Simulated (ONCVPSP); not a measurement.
# Pseudopotential generation for silicon: ONCV, PBEsol

Do these settings give a usable potential? It is generated, then checked for transferability, scattering, ghosts and hardness.

Method: ONCVPSP 4.0.1.1 (patched build), PBEsol, scalar-relativistic.

### 1 Starting point

The settings as typed:

```
element                 : silicon (Si, Z = 14)
type                    : optimised norm-conserving Vanderbilt (ONCV)
frozen core             : [He]
valence charge          : 12
reference configuration : 2s2 2p6 3s2 3p2
partial waves           : 2s+3s: rc 1.15 bohr, ncon 3, nbas 6, qcut 8.9 1/bohr, 2 projectors; 2p+3p: rc 0.95 bohr, ncon 4, nbas 8, qcut 16.5 1/bohr, 2 projectors; d scattering state at 0.09 Ha: rc 1.15 bohr, ncon 4, nbas 7, qcut 7.1 1/bohr, 2 projectors, debl 3.3 Ha
local potential         : polynomial inside 0.65 bohr (lpopt 1, dvloc0 0 Ha)
core correction         : Teter function, fcfact 3.5, rcfact 1.8
```

The outer shells as boxes (Hund's rule for the drawing; the calculation is spin-unpolarised):

```
[He] core
2s [↑↓]
2p [↑↓][↑↓][↑↓]
3s [↑↓]
3p [↑ ][↑ ][  ]
```

An earlier all-electron run gives the scale for the radii.

All-electron outer shells of the reference configuration (PBEsol, scalar-relativistic, ld1.x):

```csv
shell,level (eV),outermost node (bohr),outermost maximum (bohr)
1s,-1782.33,–,0.07
2s,-139.13,0.15,0.45
2p,-95.42,–,0.39
3s,-10.77,0.72,1.80
3p,-4.06,0.72,2.17
```

### 2 The generation run

File Si.dat:

```
# ATOM AND REFERENCE CONFIGURATION
# atsym  z   nc   nv     iexc    psfile
  Si 14.00    1    4  -116133      upf
#
#   n    l    f
    1    0    2.00
    2    0    2.00
    2    1    6.00
    3    0    2.00
    3    1    2.00
#
# PSEUDOPOTENTIAL AND OPTIMIZATION
# lmax
    2
#
#   l,   rc,      ep,       ncon, nbas, qcut
    0    1.15    0.00    3    6    8.90
    1    0.95    0.00    4    8   16.50
    2    1.15    0.09    4    7    7.10
#
# LOCAL POTENTIAL
# lloc, lpopt,  rc(5),   dvloc0
    4    1    0.65    0.00
#
# VANDERBILT-KLEINMAN-BYLANDER PROJECTORs
# l, nproj, debl
    0    2    1.30
    1    2    3.70
    2    2    3.30
#
# MODEL CORE CHARGE
# icmod, fcfact, rcfact
    3    3.50    1.80
#
# LOG DERIVATIVE ANALYSIS
# epsh1, epsh2, depsh
   -7.00    5.00    0.04
#
# OUTPUT GRID
# rlmax, drl
    6.00    0.01
#
# TEST CONFIGURATIONS
# ncnf
    4
# nvcnf
#   n    l    f
    4
    2    0    2.00
    2    1    6.00
    3    0    2.00
    3    1    1.00
#
    4
    2    0    2.00
    2    1    6.00
    3    0    2.00
    3    1    0.00
#
    4
    2    0    2.00
    2    1    6.00
    3    0    1.00
    3    1    0.00
#
    4
    2    0    2.00
    2    1    6.00
    3    0    0.00
    3    1    0.00
#
```

Launch:

```sh
$ oncvpsp.x < Si.dat > Si.out
```

The output, Si.out (without the consistency checks and plot data):

```text
ONCVPSP  (Optimized Norm-Conservinng Vanderbilt PSeudopotential)
scalar-relativistic version 4.0.1.1, modified

#   n    l    f        energy (Ha)
    1    0    2.00    -6.5499530E+01
    2    0    2.00    -5.1128559E+00
    2    1    6.00    -3.5067963E+00
    3    0    2.00    -3.9574212E-01
    3    1    2.00    -1.4909905E-01

Reference configufation results
  iterations    28
  all-electron total energy (Ha)   -2.89298588D+02

Begin loop to  construct optimized pseudo wave functions
and semi-local pseudopoentials for all angular momenta

Calculating optimized projector #   1

 for l=   0

    Fraction of norm inside rc  0.974621
    Optimizing pswf for qcut=   8.91 a_B^-1,  ecut=  39.73 Ha
    Residual kinetic energy error=  7.14D-06 Ha

    Energy error per electron        Cutoff
         Ha          eV             Ha
         0.01000     0.27211       22.83
         0.00100     0.02721       29.24
         0.00010     0.00272       34.34
         0.00001     0.00027       39.14

Calculating optimized projector #   2

 for l=   0

    Fraction of norm inside rc  0.078417
    Optimizing pswf for qcut=   8.91 a_B^-1,  ecut=  39.73 Ha
    Residual kinetic energy error=  2.05D-06 Ha

    Energy error per electron        Cutoff
         Ha          eV             Ha
         0.01000     0.27211       17.41
         0.00100     0.02721       24.75
         0.00010     0.00272       30.62
         0.00001     0.00027       35.50

Calculating optimized projector #   1

 for l=   1

    Fraction of norm inside rc  0.919699
    Optimizing pswf for qcut=  16.50 a_B^-1,  ecut= 136.12 Ha
    Residual kinetic energy error=  2.84D-07 Ha

    Energy error per electron        Cutoff
         Ha          eV             Ha
         0.01000     0.27211       80.86
         0.00100     0.02721       97.59
         0.00010     0.00272      111.04
         0.00001     0.00027      121.88

Calculating optimized projector #   2

 for l=   1

    Fraction of norm inside rc  0.026073
    Optimizing pswf for qcut=  16.50 a_B^-1,  ecut= 136.12 Ha
    Residual kinetic energy error=  1.03D-07 Ha

    Energy error per electron        Cutoff
         Ha          eV             Ha
         0.01000     0.27211       60.44
         0.00100     0.02721       82.99
         0.00010     0.00272      100.90
         0.00001     0.00027      115.05

   Wellstate for l =  2  n =  3
     eigenvalue =   0.0900
     asymptotic potential =   0.5900
     half-point radius = 13.8078

   Wellstate for l =  2  n =  5
     eigenvalue =   3.3900
     asymptotic potential =   3.8900
     half-point radius =  3.1577

Calculating optimized projector #   1

 for l=   2

    Fraction of norm inside rc  0.004948
    Optimizing pswf for qcut=   7.10 a_B^-1,  ecut=  25.22 Ha
    Residual kinetic energy error=  6.75D-05 Ha

    Energy error per electron        Cutoff
         Ha          eV             Ha
         0.01000     0.27211        3.37
         0.00100     0.02721       12.30
         0.00010     0.00272       23.37
         0.00001     0.00027       63.37

Calculating optimized projector #   2

 for l=   2

    Fraction of norm inside rc  0.115572
    Optimizing pswf for qcut=   7.10 a_B^-1,  ecut=  25.22 Ha
    Residual kinetic energy error=  1.05D-02 Ha

    Energy error per electron        Cutoff
         Ha          eV             Ha
         0.01000     0.27211       25.45
         0.00100     0.02721       35.88
         0.00010     0.00272       72.54
         0.00001     0.00027      125.42

Construct Vanderbilt / Kleinmman-Bylander projectors

B matrix Hermiticity error, ll=   0
   1   2    4.8746E-04

  Orthonormal projector coefficients  6.0303E+00  9.7906E-01

B matrix Hermiticity error, ll=   1
   1   2    2.4895E-04

  Orthonormal projector coefficients -1.4932E+01 -3.8500E+00

B matrix Hermiticity error, ll=   2
   1   2   -1.8984E-05

  Orthonormal projector coefficients -1.2016E+01 -3.0620E+00

Model core correction analysis
  based on d2Exc/dn_idn_j

d2excae - all-electron derivatives

   -8.280861D-02   -7.544122D-02   -4.800595D-03   -2.404079D-03
   -7.544237D-02   -8.228407D-02   -5.227017D-03   -3.240764D-03
   -4.800479D-03   -5.226923D-03   -3.665995D-02   -2.823324D-02
   -2.404175D-03   -3.240918D-03   -2.823480D-02   -2.737743D-02

d2excps - pseudofunction derivatives with no core correction

   -8.483590D-02   -7.966595D-02   -5.341229D-03   -2.829553D-03
   -7.966648D-02   -8.253696D-02   -5.371122D-03   -3.211355D-03
   -5.341700D-03   -5.371040D-03   -3.671729D-02   -2.825518D-02
   -2.829699D-03   -3.211523D-03   -2.825674D-02   -2.737559D-02

rms 2nd derivative error    1.598048E-03

rmatch, rhocmatch    0.1910  112.9713

Teter function model core charge with specified parameters

d2excps - pseudofunction derivatives with core correction

   -7.452732D-02   -7.520626D-02   -4.427916D-03   -2.585840D-03
   -7.520579D-02   -7.939057D-02   -4.978572D-03   -3.031556D-03
   -4.427683D-03   -4.978453D-03   -3.663710D-02   -2.823447D-02
   -2.585906D-03   -3.031711D-03   -2.823602D-02   -2.736595D-02

rms 2nd derivative error    2.202539E-03

Pseudoatom total energy -100.481401

Diagnostic tests using Vanderbilt-Kleinman-Bylander pseudopotentials
  1 or more projectors used as specified by nproj input data

   l    rcore       rmatch      e in        delta e   norm test  slope test

   0   1.1559432   1.1910402  -5.1128559   0.0000217   1.0001126   1.0000836
   0   1.1559432   1.1910402  -0.3957421   0.0000131   1.0000565   1.0000181

   1   0.9545553   0.9835377  -3.5067963  -0.0000145   1.0001681   1.0001840
   1   0.9545553   0.9835377  -0.1490990   0.0000115   1.0000855   1.0000788

   2   1.1559432   1.1910402   0.0900000   0.0000254   1.0000696   1.0000696
   2   1.1559432   1.1910402   3.3900000   0.0000330   1.0002220   1.0002220

 Testing for bound ghosts
   n   l    E NL Schr. Eq   E Basis Diag.   E Cutoff

   1   0       -5.112834       -5.112823     96.27
   2   0       -0.395729       -0.284486     96.27

   2   1       -3.506811       -3.506714    333.04
   3   1       -0.149088        0.300859    333.04

 Testing for highly-localized positive-energy ghosts
       l    <radius>/rc     E Basis Diag.   E Cutoff

Test configuration 0

   n   l     f        eae           eps        diff
   1   0  2.0000  -65.49952994
   2   0  2.0000   -5.11285586   -5.11283420    2.17D-05
   2   1  6.0000   -3.50679635   -3.50681088   -1.45D-05
   3   0  2.0000   -0.39574212   -0.39572901    1.31D-05
   3   1  2.0000   -0.14909905   -0.14908751    1.15D-05

    Total energies and differences
      AE_ref= -2.89298588D+02  AE_tst= -2.89298588D+02  dif=  0.00D+00
      PS_ref= -1.00481401D+02  PS_tst= -1.00481401D+02  dif= -6.68D-13
      PSP excitation error=  6.68D-13

Test configuration 1

   n   l     f        eae           eps        diff
   1   0  2.0000  -65.85509005
   2   0  2.0000   -5.46168358   -5.46146041    2.23D-04
   2   1  6.0000   -3.85617563   -3.85539466    7.81D-04
   3   0  2.0000   -0.69776342   -0.69774355    1.99D-05
   3   1  1.0000   -0.42727566   -0.42722557    5.01D-05

    Total energies and differences
      AE_ref= -2.89298588D+02  AE_tst= -2.89015148D+02  dif=  2.83D-01
      PS_ref= -1.00481401D+02  PS_tst= -1.00197974D+02  dif=  2.83D-01
      PSP excitation error=  1.27D-05

Test configuration 2

   n   l     f        eae           eps        diff
   1   0  2.0000  -66.30401442
   2   0  2.0000   -5.89530211   -5.89486529    4.37D-04
   2   1  6.0000   -4.29091652   -4.28864226    2.27D-03
   3   0  2.0000   -1.04697095   -1.04692226    4.87D-05

    Total energies and differences
      AE_ref= -2.89298588D+02  AE_tst= -2.88428498D+02  dif=  8.70D-01
      PS_ref= -1.00481401D+02  PS_tst= -9.96113994D+01  dif=  8.70D-01
      PSP excitation error=  8.87D-05

Test configuration 3

   n   l     f        eae           eps        diff
   1   0  2.0000  -66.88270714
   2   0  2.0000   -6.44913824   -6.45079861   -1.66D-03
   2   1  6.0000   -4.84567748   -4.84387204    1.81D-03
   3   0  1.0000   -1.44638062   -1.44653687   -1.56D-04

    Total energies and differences
      AE_ref= -2.89298588D+02  AE_tst= -2.87182718D+02  dif=  2.12D+00
      PS_ref= -1.00481401D+02  PS_tst= -9.83655414D+01  dif=  2.12D+00
      PSP excitation error=  1.04D-05

Test configuration 4

psatom: WARNING lschvkbb convergence error n,l,iter=   3   1   4
ea(ii),et,emin,emax -1.620805E-01 -1.782885E-01 -1.782885E-01 -1.782885E-01
run_config: WARNING for fully non-local PS atom, stg. 1
 WARNING no output for configuration 5
```

Wall time 5 s (1 thread of Neoverse-N1, shared host).

All-electron and pseudo partial waves u(r) = r·R(r), from the program's wave files:

```csv
r (bohr),2s AE,2s PS,2p AE,2p PS
0.057,-0.6332,0.2610,0.1922,0.0722
0.115,-0.3351,0.5142,0.5362,0.2746
0.172,0.1808,0.7396,0.8467,0.5552
0.230,0.6622,0.9357,1.0807,0.8614
0.288,1.0172,1.0912,1.2263,1.1285
0.345,1.2370,1.2006,1.2956,1.3120
0.402,1.3482,1.2664,1.3080,1.4009
0.460,1.3773,1.2906,1.2788,1.4020
0.518,1.3462,1.2761,1.2209,1.3353
0.575,1.2776,1.2302,1.1466,1.2322
0.632,1.1864,1.1603,1.0627,1.1158
0.690,1.0818,1.0718,0.9731,0.9997
0.747,0.9751,0.9747,0.8849,0.8954
0.805,0.8680,0.8722,0.7977,0.8005
0.862,0.7677,0.7727,0.7161,0.7164
0.920,0.6727,0.6766,0.6386,0.6385
0.977,0.5874,0.5896,0.5683,0.5682
1.035,0.5091,0.5099,0.5029,0.5028
1.092,0.4405,0.4406,0.4447,0.4446
1.150,0.3788,0.3788,0.3914,0.3913
1.208,0.3249,0.3248,0.3437,0.3437
1.265,0.2786,0.2786,0.3021,0.3020
1.322,0.2385,0.2385,0.2651,0.2651
1.380,0.2032,0.2032,0.2318,0.2318
1.438,0.1728,0.1728,0.2024,0.2024
1.495,0.1471,0.1471,0.1770,0.1769
```

Densities times 4π (e/bohr³); a dash where the program caps the true core:

| r (bohr) | pseudo valence | true core | model core |
| --- | --- | --- | --- |
| 0.057 | 55.54 | – | 362.2 |
| 0.172 | 103.8 | 188.8 | 175.6 |
| 0.288 | 124.5 | 8.89 | 35.74 |
| 0.402 | 94.81 | 0.4694 | 2.103 |
| 0.518 | 52.73 | 0.02437 | 0.0001918 |
| 0.632 | 25.55 | 0.001389 | 0.002405 |
| 0.747 | 12.04 | 8.033e-05 | 0.0003691 |
| 0.862 | 5.896 | 4.632e-06 | 3.422e-07 |
| 0.977 | 3.097 | 2.559e-07 | 1.772e-05 |
| 1.092 | 1.825 | 0 | 0 |
| 1.208 | 1.245 | 0 | 0 |
| 1.322 | 0.9754 | 0 | 0 |
| 1.438 | 0.8283 | 0 | 0 |

### 3 The configuration tests of the same run

1 test gave no usable energy difference (2s2 2p6 3s0 3p0).

Excitation and ionisation energies from 2s2 2p6 3s2 3p2, with the error of the potential.

| valence configuration | charge | ΔE all-electron (eV) | error AE − PS (meV) |
| --- | --- | --- | --- |
| 2s2 2p6 3s2 3p1 | +1 | 7.713 | +0.3 |
| 2s2 2p6 3s2 3p0 | +2 | 23.676 | +2.4 |
| 2s2 2p6 3s1 3p0 | +3 | 57.576 | +0.3 |

### 4 Does it scatter like the atom?

Taken from the files of the generation run. The phase is arctan(r·R′/R) of the radial function R, unwrapped, with energies in Ha. A pole is an energy at which the radial function vanishes at the test radius. The pseudo phase is shifted by a multiple of π to meet the all-electron one at the reference energy. Levels narrower than the energy grid can be missing from the poles. The last column is the largest difference on the grid between −0.5 and +0.5 Ha.

| channel | radius (bohr) | reference (Ha) | poles AE | poles PS | window around the reference with phases within 0.05 rad (Ha) | largest difference near zero (rad) |
| --- | --- | --- | --- | --- | --- | --- |
| s | 1.17 | -0.40 | -4.74 | -4.74 | the whole range | 0.000 |
| p | 0.97 | -0.15 | -2.56 | -2.56 | the whole range | 0.000 |
| d | 1.17 | 0.09 | none | none | the whole range | 0.000 |

Phases (rad) along the scan:

```csv
E (Ha),p AE,p PS,d AE,d PS
-6.96,1.009,1.009,1.288,1.288
-6.32,0.902,0.903,1.272,1.272
-5.68,0.715,0.715,1.252,1.252
-5.04,0.326,0.326,1.230,1.230
-4.40,-0.428,-0.428,1.202,1.202
-3.76,-1.092,-1.092,1.168,1.168
-3.12,-1.415,-1.415,1.124,1.124
-2.48,-1.588,-1.588,1.066,1.066
-1.84,-1.704,-1.704,0.986,0.986
-1.20,-1.797,-1.797,0.869,0.869
-0.56,-1.885,-1.885,0.687,0.687
0.08,-1.979,-1.979,0.392,0.392
0.72,-2.091,-2.091,-0.054,-0.054
1.36,-2.237,-2.236,-0.543,-0.543
2.00,-2.439,-2.439,-0.904,-0.904
2.64,-2.728,-2.727,-1.130,-1.130
3.28,-3.104,-3.102,-1.275,-1.275
3.92,-3.498,-3.495,-1.374,-1.374
4.56,-3.815,-3.812,-1.448,-1.448
```

### 5 Plane-wave cutoff and ghosts

Read off the output, the cutoffs (Ha) at which the residual kinetic energy of the hardest occupied pseudo-wave falls to 1 and 0.1 mHa per electron: 98 Ha and 111 Ha.

The program's own ghost test: no bound ghost flagged; no localised positive-energy state flagged.

Cutoff (Ha) at which the first wave of each channel reaches a given error (Ha per electron):

```
  error     s      p     d
1.0e-02  22.8   80.9   3.4
3.2e-03  26.2   89.8   6.9
1.0e-03  29.2   97.6  12.3
3.2e-04  32.0  104.7  18.0
1.0e-04  34.3  111.0  23.4
3.2e-05  36.5  116.4  29.8
1.0e-05  39.1  121.9  63.4
```

### 6 Results

| quantity | value |
| --- | --- |
| cutoffs for 1 and 0.1 mHa per electron, occupied waves | 98 Ha and 111 Ha |
| bound ghosts | none found |
| GHOST(+) flags | none at low energy |
| largest test error (AE − PS) | +2.4 meV, for 2s2 2p6 3s2 3p0 (1 test unsolved) |
| largest phase difference near zero energy, channels read | 0.000 rad |
| rms error of d²Exc/dn², without and with the model core | 1.60 and 2.20 mHa |

What this shows: The worst unpolarised test, 2s2 2p6 3s2 3p0, is off by 2.4 meV on 23.7 eV; by total energies transferability rates as very good where solved. Of the tests 1 gave no usable energy difference, which is a warning in itself. It counts as very hard, with 98 Ha needed at the looser tolerance. At the looser tolerance the 2p wave is the slowest; 3p needs 83 Ha. It is free of bound ghosts as far as tested. Near zero energy the phases of the channels with partial waves agree within 0.001 rad.
